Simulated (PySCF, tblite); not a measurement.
# C₃H₃Cl₃NSSc, a complex of two parts: infrared bands, interaction energy and NMR shifts, part 3 of 3

tblite 0.8.0 and PySCF 2.14.0. Atoms count from 0, parts from 1. The steps go on from the part before.

### Step 7. NMR shieldings: KT3/pcSseg-0

Job settings and geometry (Å):

```
{"job": {"kind": "nmr", "xc": "KT3", "basis": "pcSseg-0", "pop": false, "scf": {"aux": "def2-universal-jkfit"}}, "charge": 0, "multiplicity": 1, "parts": [{"atoms": "0-3", "charge": 0, "multiplicity": 1}, {"atoms": "4-11", "charge": 0, "multiplicity": 1}]}
Cl    -1.582946     1.573841     0.865176
Sc    -0.801922     0.055315    -0.646933
Cl    -1.695194    -2.047065    -0.460519
Cl     1.331575     0.372852    -1.460770
C     -3.176879     0.408277    -2.758219
C     -3.636408     0.978937    -3.907773
S     -2.387294     1.896487    -4.650423
C     -1.321840     1.472170    -3.392607
N     -1.866637     0.701338    -2.480249
H     -3.736286    -0.242128    -2.085210
H     -4.627856     0.901586    -4.350247
H     -0.279293     1.795611    -3.348372
```

With the program's defaults for keys left out, this is: GIAO KT3/pcSseg-0 NMR shielding, non-relativistic, gas phase.

Standard output:

```text
final grid: 120760 points
cycle   1  E = -2715.2012066098  dE =  1.171e+01  |g| = 6.989e+00  |ddm| = 5.394e+00
cycle   2  E = -2581.7009221341  dE =  1.335e+02  |g| = 1.103e+01  |ddm| = 1.126e+02
cycle   3  E = -2651.7646647408  dE = -7.006e+01  |g| = 9.864e+00  |ddm| = 1.164e+02
cycle   4  E = -2724.7364092015  dE = -7.297e+01  |g| = 2.230e+00  |ddm| = 3.090e+01
cycle   5  E = -2707.6471307460  dE =  1.709e+01  |g| = 8.892e+00  |ddm| = 7.407e+00
cycle   6  E = -2710.7013068373  dE = -3.054e+00  |g| = 8.020e+00  |ddm| = 2.954e+00
cycle   7  E = -2711.1722383792  dE = -4.709e-01  |g| = 7.915e+00  |ddm| = 5.120e-01
cycle   8  E = -2711.0546574796  dE =  1.176e-01  |g| = 7.961e+00  |ddm| = 1.228e-01
cycle   9  E = -2711.4473519399  dE = -3.927e-01  |g| = 7.909e+00  |ddm| = 4.171e-01
cycle  10  E = -2715.7142330844  dE = -4.267e+00  |g| = 7.348e+00  |ddm| = 2.417e+00
cycle  11  E = -2725.7416741705  dE = -1.003e+01  |g| = 1.456e+00  |ddm| = 3.597e+00
cycle  12  E = -2726.2380187842  dE = -4.963e-01  |g| = 3.695e-01  |ddm| = 1.598e+00
cycle  13  E = -2726.2065752923  dE =  3.144e-02  |g| = 4.768e-01  |ddm| = 9.376e-01
cycle  14  E = -2726.2694508553  dE = -6.288e-02  |g| = 1.275e-01  |ddm| = 6.665e-01
cycle  15  E = -2726.2745029601  dE = -5.052e-03  |g| = 2.929e-02  |ddm| = 2.001e-01
cycle  16  E = -2726.2747141860  dE = -2.112e-04  |g| = 1.260e-02  |ddm| = 4.855e-02
cycle  17  E = -2726.2747579272  dE = -4.374e-05  |g| = 2.493e-03  |ddm| = 1.836e-02
cycle  18  E = -2726.2747596983  dE = -1.771e-06  |g| = 1.134e-03  |ddm| = 5.028e-03
cycle  19  E = -2726.2747600149  dE = -3.166e-07  |g| = 4.601e-04  |ddm| = 1.387e-03
cycle  20  E = -2726.2747600434  dE = -2.856e-08  |g| = 3.066e-04  |ddm| = 6.259e-04
cycle  21  E = -2726.2747600680  dE = -2.460e-08  |g| = 4.810e-05  |ddm| = 3.433e-04
cycle  22  E = -2726.2747600685  dE = -4.197e-10  |g| = 2.940e-05  |ddm| = 1.062e-04
converged SCF energy = -2726.2747600685

GIAO shielding tensors (ppm)
atom      isotropic    diamagn.    paramagn.     s11        s22        s33       span
  0 Cl     318.547    1150.194    -831.647   -158.092    100.361   1013.373   1171.465
  1 Sc     257.572    1519.444   -1261.872   -105.204    417.104    460.816    566.020
  2 Cl     353.523    1150.275    -796.752   -109.901    146.995   1023.476   1133.377
  3 Cl     387.769    1150.519    -762.749    -65.367    192.589   1036.086   1101.453
  4 C       49.020     248.753    -199.733    -22.447     45.346    124.160    146.607
  5 C       63.300     283.103    -219.804    -15.056     56.818    148.137    163.193
  6 S      290.439    1054.996    -764.557    119.861    266.182    485.275    365.414
  7 C       29.121     245.960    -216.839    -40.763      9.600    118.525    159.288
  8 N      -25.925     318.638    -344.563   -209.251    -68.940    200.417    409.668
  9 H       24.667      26.861      -2.194     21.124     24.399     28.477      7.353
 10 H       25.825      30.509      -4.684     22.934     25.341     29.200      6.266
 11 H       24.048      26.299      -2.251     19.858     23.035     29.251      9.393

== part 1 alone, relaxed ==
final grid: 48280 points
cycle   1  E = -2148.8833297411  dE =  3.368e+00  |g| = 4.735e+00  |ddm| = 3.951e+00
cycle   2  E = -2137.8440383463  dE =  1.104e+01  |g| = 6.444e+00  |ddm| = 1.371e+01
cycle   3  E = -2152.4550616123  dE = -1.461e+01  |g| = 3.684e-01  |ddm| = 1.323e+01
cycle   4  E = -2152.2870789441  dE =  1.680e-01  |g| = 8.989e-01  |ddm| = 1.274e+00
cycle   5  E = -2152.4975949405  dE = -2.105e-01  |g| = 9.954e-02  |ddm| = 7.395e-01
cycle   6  E = -2152.4993635001  dE = -1.769e-03  |g| = 6.195e-02  |ddm| = 1.759e-01
cycle   7  E = -2152.5006894220  dE = -1.326e-03  |g| = 1.206e-02  |ddm| = 9.125e-02
cycle   8  E = -2152.5007309786  dE = -4.156e-05  |g| = 7.953e-04  |ddm| = 1.215e-02
cycle   9  E = -2152.5007310808  dE = -1.022e-07  |g| = 2.988e-04  |ddm| = 9.031e-04
cycle  10  E = -2152.5007311035  dE = -2.274e-08  |g| = 1.528e-04  |ddm| = 5.451e-04
cycle  11  E = -2152.5007311116  dE = -8.083e-09  |g| = 1.762e-05  |ddm| = 2.219e-04
cycle  12  E = -2152.5007311117  dE = -1.119e-10  |g| = 8.884e-07  |ddm| = 2.204e-05
converged SCF energy = -2152.5007311117

GIAO shielding tensors (ppm)
atom      isotropic    diamagn.    paramagn.     s11        s22        s33       span
  0 Cl     231.942    1148.404    -916.462   -362.766     87.102    971.491   1334.257
  1 Sc     155.733    1518.433   -1362.700   -351.311    407.108    411.402    762.713
  2 Cl     231.967    1148.405    -916.438   -362.710     87.125    971.486   1334.196
  3 Cl     230.776    1148.406    -917.630   -365.247     85.914    971.661   1336.907

== part 2 alone, relaxed ==
final grid: 72480 points
cycle   1  E = -573.6722825337  dE =  7.730e-01  |g| = 3.121e-01  |ddm| = 3.328e+00
cycle   2  E = -573.5192120253  dE =  1.531e-01  |g| = 8.298e-01  |ddm| = 1.737e+00
cycle   3  E = -573.7000386948  dE = -1.808e-01  |g| = 6.399e-02  |ddm| = 1.263e+00
cycle   4  E = -573.7006933609  dE = -6.547e-04  |g| = 4.395e-02  |ddm| = 1.574e-01
cycle   5  E = -573.7011773852  dE = -4.840e-04  |g| = 1.807e-02  |ddm| = 7.311e-02
cycle   6  E = -573.7012722328  dE = -9.485e-05  |g| = 4.215e-03  |ddm| = 2.667e-02
cycle   7  E = -573.7012766444  dE = -4.412e-06  |g| = 1.391e-03  |ddm| = 6.939e-03
cycle   8  E = -573.7012771955  dE = -5.511e-07  |g| = 2.392e-05  |ddm| = 1.881e-03
cycle   9  E = -573.7012771957  dE = -1.502e-10  |g| = 1.555e-05  |ddm| = 1.018e-04
converged SCF energy = -573.7012771957

GIAO shielding tensors (ppm)
atom      isotropic    diamagn.    paramagn.     s11        s22        s33       span
  0 C       48.737     253.660    -204.923    -18.462     49.505    115.169    133.632
  1 C       64.853     267.013    -202.160    -16.046     64.772    145.832    161.877
  2 S      282.854    1055.163    -772.310     70.654    302.616    475.291    404.637
  3 C       39.260     263.004    -223.743    -30.853     41.057    107.577    138.430
  4 N      -78.828     333.382    -412.211   -379.501    -93.309    236.325    615.826
  5 H       25.086      28.707      -3.622     22.197     24.925     28.134      5.937
  6 H       26.044      30.305      -4.261     23.720     25.385     29.026      5.307
  7 H       24.966      29.846      -4.880     21.837     24.119     28.943      7.105
```

Run time: 41 s. Hardware: 1 thread of AMD EPYC 7R13, shared host; peak memory 0.66 GiB.

In short: σ C7 29.1, C4 49.0, C5 63.3, Cl0 319, H11 24.05, H9 24.67 ppm.

### Step 8. Counterpoise and decomposition: PBE0/STO-3G

The job, as its differences from that of step 7:

```diff
@@ -1,2 +1,2 @@
-{"job": {"kind": "nmr", "xc": "KT3", "basis": "pcSseg-0", "pop": false, "scf": {"aux": "def2-universal-jkfit"}}, "charge": 0, "multiplicity": 1, "parts": [{"atoms": "0-3", "charge": 0, "multiplicity": 1}, {"atoms": "4-11", "charge": 0, "multiplicity": 1}]}
+{"job": {"kind": "inter", "xc": "PBE0", "basis": "STO-3G", "scf": {"level_shift": 0.2}}, "charge": 0, "multiplicity": 1, "parts": [{"atoms": "0-3", "charge": 0, "multiplicity": 1}, {"atoms": "4-11", "charge": 0, "multiplicity": 1}]}
 Cl    -1.582946     1.573841     0.865176
```

Method: PBE0/STO-3G interaction energy, counterpoise and uncorrected, gas phase.

Standard output:

```text
part 1, own basis, geometry of the cluster
final grid: 48280 points
cycle   1  E = -2118.2416899577  dE = -1.163e+00  |g| = 3.696e-01  |ddm| = 2.676e+00
cycle   2  E = -2118.3197447433  dE = -7.805e-02  |g| = 1.419e-01  |ddm| = 1.229e+00
cycle   3  E = -2118.3284443978  dE = -8.700e-03  |g| = 3.581e-02  |ddm| = 2.597e-01
cycle   4  E = -2118.3292251285  dE = -7.807e-04  |g| = 9.098e-03  |ddm| = 8.313e-02
cycle   5  E = -2118.3292994871  dE = -7.436e-05  |g| = 3.006e-03  |ddm| = 2.670e-02
cycle   6  E = -2118.3293096297  dE = -1.014e-05  |g| = 1.125e-03  |ddm| = 9.849e-03
cycle   7  E = -2118.3293110987  dE = -1.469e-06  |g| = 4.194e-04  |ddm| = 3.729e-03
cycle   8  E = -2118.3293113073  dE = -2.087e-07  |g| = 1.554e-04  |ddm| = 1.394e-03
cycle   9  E = -2118.3293113368  dE = -2.949e-08  |g| = 5.794e-05  |ddm| = 5.225e-04
cycle  10  E = -2118.3293113410  dE = -4.171e-09  |g| = 2.172e-05  |ddm| = 1.963e-04
cycle  11  E = -2118.3293113416  dE = -5.821e-10  |g| = 8.154e-06  |ddm| = 7.398e-05
level shift removed, Fock matrix diagonalised once more
converged SCF energy = -2118.3293113416

part 2, own basis, geometry of the cluster
final grid: 72480 points
cycle   1  E = -562.1425869475  dE =  8.893e-01  |g| = 4.247e-01  |ddm| = 4.229e+00
cycle   2  E = -562.1613550781  dE = -1.877e-02  |g| = 4.064e-01  |ddm| = 9.839e-01
cycle   3  E = -562.2020638630  dE = -4.071e-02  |g| = 1.037e-01  |ddm| = 3.555e-01
cycle   4  E = -562.2048623718  dE = -2.799e-03  |g| = 2.828e-02  |ddm| = 1.011e-01
cycle   5  E = -562.2051195294  dE = -2.572e-04  |g| = 4.719e-03  |ddm| = 3.236e-02
cycle   6  E = -562.2051298034  dE = -1.027e-05  |g| = 1.242e-03  |ddm| = 8.104e-03
cycle   7  E = -562.2051306157  dE = -8.123e-07  |g| = 4.069e-04  |ddm| = 2.480e-03
cycle   8  E = -562.2051307033  dE = -8.762e-08  |g| = 1.095e-04  |ddm| = 8.287e-04
cycle   9  E = -562.2051307117  dE = -8.402e-09  |g| = 4.557e-05  |ddm| = 2.913e-04
cycle  10  E = -562.2051307131  dE = -1.436e-09  |g| = 1.454e-05  |ddm| = 1.032e-04
cycle  11  E = -562.2051307133  dE = -1.953e-10  |g| = 5.400e-06  |ddm| = 4.166e-05
level shift removed, Fock matrix diagonalised once more
converged SCF energy = -562.2051307133

part 1, own basis, relaxed alone
final grid: 48280 points
cycle   1  E = -2118.2475823196  dE = -1.108e+00  |g| = 3.641e-01  |ddm| = 2.706e+00
cycle   2  E = -2118.3226439483  dE = -7.506e-02  |g| = 1.362e-01  |ddm| = 1.194e+00
cycle   3  E = -2118.3307098733  dE = -8.066e-03  |g| = 3.312e-02  |ddm| = 2.566e-01
cycle   4  E = -2118.3313970533  dE = -6.872e-04  |g| = 8.406e-03  |ddm| = 7.932e-02
cycle   5  E = -2118.3314629318  dE = -6.588e-05  |g| = 2.791e-03  |ddm| = 2.517e-02
cycle   6  E = -2118.3314717931  dE = -8.861e-06  |g| = 1.022e-03  |ddm| = 9.144e-03
cycle   7  E = -2118.3314730155  dE = -1.222e-06  |g| = 3.681e-04  |ddm| = 3.362e-03
cycle   8  E = -2118.3314731781  dE = -1.627e-07  |g| = 1.335e-04  |ddm| = 1.216e-03
cycle   9  E = -2118.3314731999  dE = -2.173e-08  |g| = 4.847e-05  |ddm| = 4.421e-04
cycle  10  E = -2118.3314732028  dE = -2.910e-09  |g| = 1.763e-05  |ddm| = 1.613e-04
cycle  11  E = -2118.3314732032  dE = -3.838e-10  |g| = 6.457e-06  |ddm| = 5.885e-05
level shift removed, Fock matrix diagonalised once more
converged SCF energy = -2118.3314732032

part 2, own basis, relaxed alone
final grid: 72480 points
cycle   1  E = -562.1467579266  dE =  8.830e-01  |g| = 4.148e-01  |ddm| = 4.229e+00
cycle   2  E = -562.1662336076  dE = -1.948e-02  |g| = 3.908e-01  |ddm| = 9.523e-01
cycle   3  E = -562.2036550195  dE = -3.742e-02  |g| = 9.800e-02  |ddm| = 3.420e-01
cycle   4  E = -562.2061561630  dE = -2.501e-03  |g| = 2.724e-02  |ddm| = 9.848e-02
cycle   5  E = -562.2063917793  dE = -2.356e-04  |g| = 4.626e-03  |ddm| = 3.105e-02
cycle   6  E = -562.2064010167  dE = -9.237e-06  |g| = 1.421e-03  |ddm| = 7.984e-03
cycle   7  E = -562.2064018940  dE = -8.773e-07  |g| = 3.760e-04  |ddm| = 2.528e-03
cycle   8  E = -562.2064019615  dE = -6.750e-08  |g| = 8.695e-05  |ddm| = 7.277e-04
cycle   9  E = -562.2064019661  dE = -4.562e-09  |g| = 3.113e-05  |ddm| = 2.135e-04
cycle  10  E = -562.2064019667  dE = -6.112e-10  |g| = 8.590e-06  |ddm| = 6.796e-05
level shift removed, Fock matrix diagonalised once more
converged SCF energy = -562.2064019667

cluster
final grid: 120760 points
cycle   1  E = -2680.6452604039  dE = -7.959e-02  |g| = 1.064e-01  |ddm| = 9.799e-01
cycle   2  E = -2680.6511926302  dE = -5.932e-03  |g| = 6.013e-02  |ddm| = 2.961e-01
cycle   3  E = -2680.6524979121  dE = -1.305e-03  |g| = 1.961e-02  |ddm| = 1.048e-01
cycle   4  E = -2680.6526377848  dE = -1.399e-04  |g| = 5.715e-03  |ddm| = 3.223e-02
cycle   5  E = -2680.6526525432  dE = -1.476e-05  |g| = 1.873e-03  |ddm| = 1.134e-02
cycle   6  E = -2680.6526543514  dE = -1.808e-06  |g| = 4.551e-04  |ddm| = 3.933e-03
cycle   7  E = -2680.6526545519  dE = -2.005e-07  |g| = 2.563e-04  |ddm| = 1.423e-03
cycle   8  E = -2680.6526545939  dE = -4.205e-08  |g| = 7.641e-05  |ddm| = 5.823e-04
cycle   9  E = -2680.6526545997  dE = -5.800e-09  |g| = 3.054e-05  |ddm| = 2.319e-04
cycle  10  E = -2680.6526546007  dE = -9.886e-10  |g| = 1.229e-05  |ddm| = 9.364e-05
level shift removed, Fock matrix diagonalised once more
converged SCF energy = -2680.6526546007

part 1 in the basis of the cluster
final grid: 120760 points
cycle   1  E = -2118.3319190675  dE = -2.611e-03  |g| = 1.079e-02  |ddm| = 6.960e-02
cycle   2  E = -2118.3319779754  dE = -5.891e-05  |g| = 2.420e-03  |ddm| = 1.242e-02
cycle   3  E = -2118.3319824838  dE = -4.508e-06  |g| = 6.490e-04  |ddm| = 3.457e-03
cycle   4  E = -2118.3319829076  dE = -4.238e-07  |g| = 2.045e-04  |ddm| = 1.178e-03
cycle   5  E = -2118.3319829604  dE = -5.271e-08  |g| = 7.984e-05  |ddm| = 5.160e-04
cycle   6  E = -2118.3319829689  dE = -8.525e-09  |g| = 3.027e-05  |ddm| = 2.316e-04
cycle   7  E = -2118.3319829704  dE = -1.474e-09  |g| = 1.264e-05  |ddm| = 1.087e-04
cycle   8  E = -2118.3319829706  dE = -2.965e-10  |g| = 5.319e-06  |ddm| = 4.722e-05
level shift removed, Fock matrix diagonalised once more
converged SCF energy = -2118.3319829706

part 2 in the basis of the cluster
final grid: 120760 points
cycle   1  E = -562.2344157799  dE = -2.929e-02  |g| = 6.910e-02  |ddm| = 4.966e-01
cycle   2  E = -562.2374284653  dE = -3.013e-03  |g| = 4.024e-02  |ddm| = 1.649e-01
cycle   3  E = -562.2381342520  dE = -7.058e-04  |g| = 1.429e-02  |ddm| = 7.093e-02
cycle   4  E = -562.2382455503  dE = -1.113e-04  |g| = 4.811e-03  |ddm| = 2.441e-02
cycle   5  E = -562.2382612387  dE = -1.569e-05  |g| = 1.541e-03  |ddm| = 9.619e-03
cycle   6  E = -562.2382634856  dE = -2.247e-06  |g| = 4.801e-04  |ddm| = 3.526e-03
cycle   7  E = -562.2382637599  dE = -2.744e-07  |g| = 1.979e-04  |ddm| = 1.279e-03
cycle   8  E = -562.2382637991  dE = -3.915e-08  |g| = 5.947e-05  |ddm| = 4.709e-04
cycle   9  E = -562.2382638037  dE = -4.665e-09  |g| = 2.150e-05  |ddm| = 1.675e-04
cycle  10  E = -562.2382638043  dE = -5.916e-10  |g| = 8.473e-06  |ddm| = 5.957e-05
level shift removed, Fock matrix diagonalised once more
converged SCF energy = -562.2382638043

Interaction energy (kcal/mol)
  counterpoise      -51.712
  uncorrected       -74.182
  dispersion part     0.000
  deformation         2.154
  binding           -49.557

Decomposition of the uncorrected value (kcal/mol)
  electrostatic     -44.847
  Pauli              25.252
  orbital           -54.586
  dispersion          0.000

Charge of each part in the cluster: -0.085 0.085
```

Run time: 15 s. Hardware: 1 thread of AMD EPYC 7R13, shared host; peak memory 0.59 GiB.

A minimal basis is unusable here, so the run is left out of the summary.

### Step 9. Side by side: NMR shifts

Isotropic shieldings (ppm) of some atoms, chosen among heavy atoms and hydrogens apart, with basis size and wall time:

| run | H11 | H10 | Cl0 | Cl2 | Cl3 | Sc1 | S6 | functions | time |
| --- | --- | --- | --- | --- | --- | --- | --- | --- | --- |
| PBE0/pcSseg-1 | 21.81 | 23.79 | 401 | 427 | 456 | 348 | 227 | 224 | 72 s |
| KT3/pcSseg-0 | 24.05 | 25.82 | 319 | 354 | 388 | 258 | 290 | 121 | 41 s |

### Step 10. Summary of results

This closing draws on all 3 parts.

```
                                                quantity                                              value
                               binding energy (GFN2-xTB)                                    -44.04 kcal/mol
               strongest single infrared mode (GFN2-xTB)                                          1388 cm⁻¹
                                             point group                                                 C1
                    rotational constants (main isotopes)                               0.84, 0.43, 0.40 GHz
interaction energy, counterpoise (PBE0-D3(BJ)/def2-SVPD)                                    -41.58 kcal/mol
                                     superposition error                                      3.42 kcal/mol
                       binding energy (with deformation)                                    -39.77 kcal/mol
         ΔG of binding, 298 K, 1 atm (xTB thermal terms)                                     -28.1 kcal/mol
                  13C shifts against TMS (PBE0/pcSseg-1)                            168.3, 147.8, 128.6 ppm
                   1H shifts against TMS (PBE0/pcSseg-1)                               9.46, 8.49, 7.48 ppm
                 35Cl shifts against HCl (PBE0/pcSseg-1)                                  542, 516, 488 ppm
                  33S shifts against CS2 (PBE0/pcSseg-1)                                            269 ppm
                  15N shifts against NH3 (PBE0/pcSseg-1)                                          315.8 ppm
                        shieldings of Sc (PBE0/pcSseg-1)                                      Sc1 348.3 ppm
                         largest proton shift on binding                                     H11, +1.05 ppm
                           range of the shielding of Sc1                                     258 to 348 ppm
                                                    runs  7, of which 0 failed and 1 ended on unsound input
```

What this shows: On relaxing, metal atoms bound new neighbours (Sc1–N8). At its xTB geometry the search ends with the contact Sc1···N8 (bond, 2.27 Å); 4 starts can't prove it the lowest minimum. A later relaxation moves these distances. No mode is imaginary at GFN2-xTB; the softest lies at 11 cm⁻¹. The optimisation took 12 steps and gained 0.103 eV; among the close pairs (by a distance rule), Sc1–N8 changed most, from 2.272 to 2.216 Å. Of the attraction, electrostatic 59 %, orbital 37 %, dispersion 4 %; Pauli repulsion takes back 43.42 kcal/mol. With harmonic xTB thermal terms the free energy of binding in the gas phase is about -28.1 kcal/mol; soft modes make that rough. NICS(1)zz of -30 ppm above the planar ring from C4 marks a diatropic (aromatic) ring current. On binding (GIAO PBE0/pcSseg-1 NMR shielding, non-relativistic, gas phase), H11 moves most among the protons, 1.05 ppm downfield. Across the 2 runs the shielding of Sc1 moves most, between 258 (KT3/pcSseg-0) and 348 ppm (PBE0/pcSseg-1).
